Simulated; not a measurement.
This script drives the program, Python API.

Script `bde.py`:
```python
"""X-H bond energies of C2H5BClN without relaxation."""

import dft as az
from ase import Atoms


def single_point(molecule, charge=0, unpaired=0):
    calc = molecule.calculation().basis(gaussian="def2-TZVP").functional("B3LYP").accuracy("medium")
    if charge:
        calc = calc.charge(charge)
    if unpaired:
        calc = calc.spin("collinear", total=unpaired)
    report = calc.run(threads=1, pin="off").report
    if report["published_state_doubts"]:
        print("  doubts:", report["published_state_doubts"])
    return report["free_energy_ev"]

def without(molecule, index):
    rest = az.Crystal.molecule()
    for i, site in enumerate(molecule.cartesian_sites):
        if i != index:
            rest = rest.atom(site.symbol, site.position_ang)
    return rest


def main() -> None:
    atoms = Atoms(["C", "C", "N", "B", "Cl", "H", "H", "H", "H", "H"], positions=[
        [2.0739, 0.1697, -0.0657],
        [0.6166, 0.0434, -0.0628],
        [-0.5363, -0.0565, -0.0603],
        [-2.0164, -0.1848, -0.0575],
        [-2.6539, 0.0418, 1.6675],
        [2.3974, 0.7387, 0.8301],
        [2.3967, 0.7064, -0.9813],
        [2.5326, -0.8403, -0.0478],
        [-2.3221, -1.2654, -0.4548],
        [-2.4884, 0.6471, -0.7675],
    ])
    c2h5bcln = az.Crystal.molecule_from_ase(atoms)

    whole = single_point(c2h5bcln, 0)
    hydrogen = single_point(az.Crystal.molecule().atom("H", (0, 0, 0)), 0, 1)
    print(f"E(molecule) = {whole:.5f} eV, E(H) = {hydrogen:.5f} eV")
    for index in [7, 9]:
        radical = single_point(without(c2h5bcln, index), 0, 1)
        print(f"H{index}: homolysis {96.485332 * (radical + hydrogen - whole):.1f} kJ/mol")
        anion = single_point(without(c2h5bcln, index), -1)
        print(f"H{index}: loss of a proton {96.485332 * (anion - whole):.1f} kJ/mol")


if __name__ == "__main__":
    main()
```

It is started by `python bde.py`. How long does it take on 1 thread of Arm Neoverse V1 (shared host), and how much memory does it need?

It took about 51 s, with a peak of 0.52 GiB, for 6 runs of the engine.

```console
$ python bde.py
E(molecule) = -16847.60307 eV, E(H) = -13.66431 eV
H7: homolysis 457.1 kJ/mol
H7: loss of a proton 1470.2 kJ/mol
H9: homolysis 390.8 kJ/mol
H9: loss of a proton 1711.8 kJ/mol
```

Notes:
- The settings weren't tested for convergence.
- The geometry is a force-field or estimated start, not a minimum of this method, and the basis set is short of its limit. All parts are taken at fixed geometry, without zero-point energy.
- b3lyp holds the VWN-RPA fit, as in Gaussian; the form of ORCA and Turbomole is b3lyp5.
- Anions want diffuse functions, which this basis lacks.
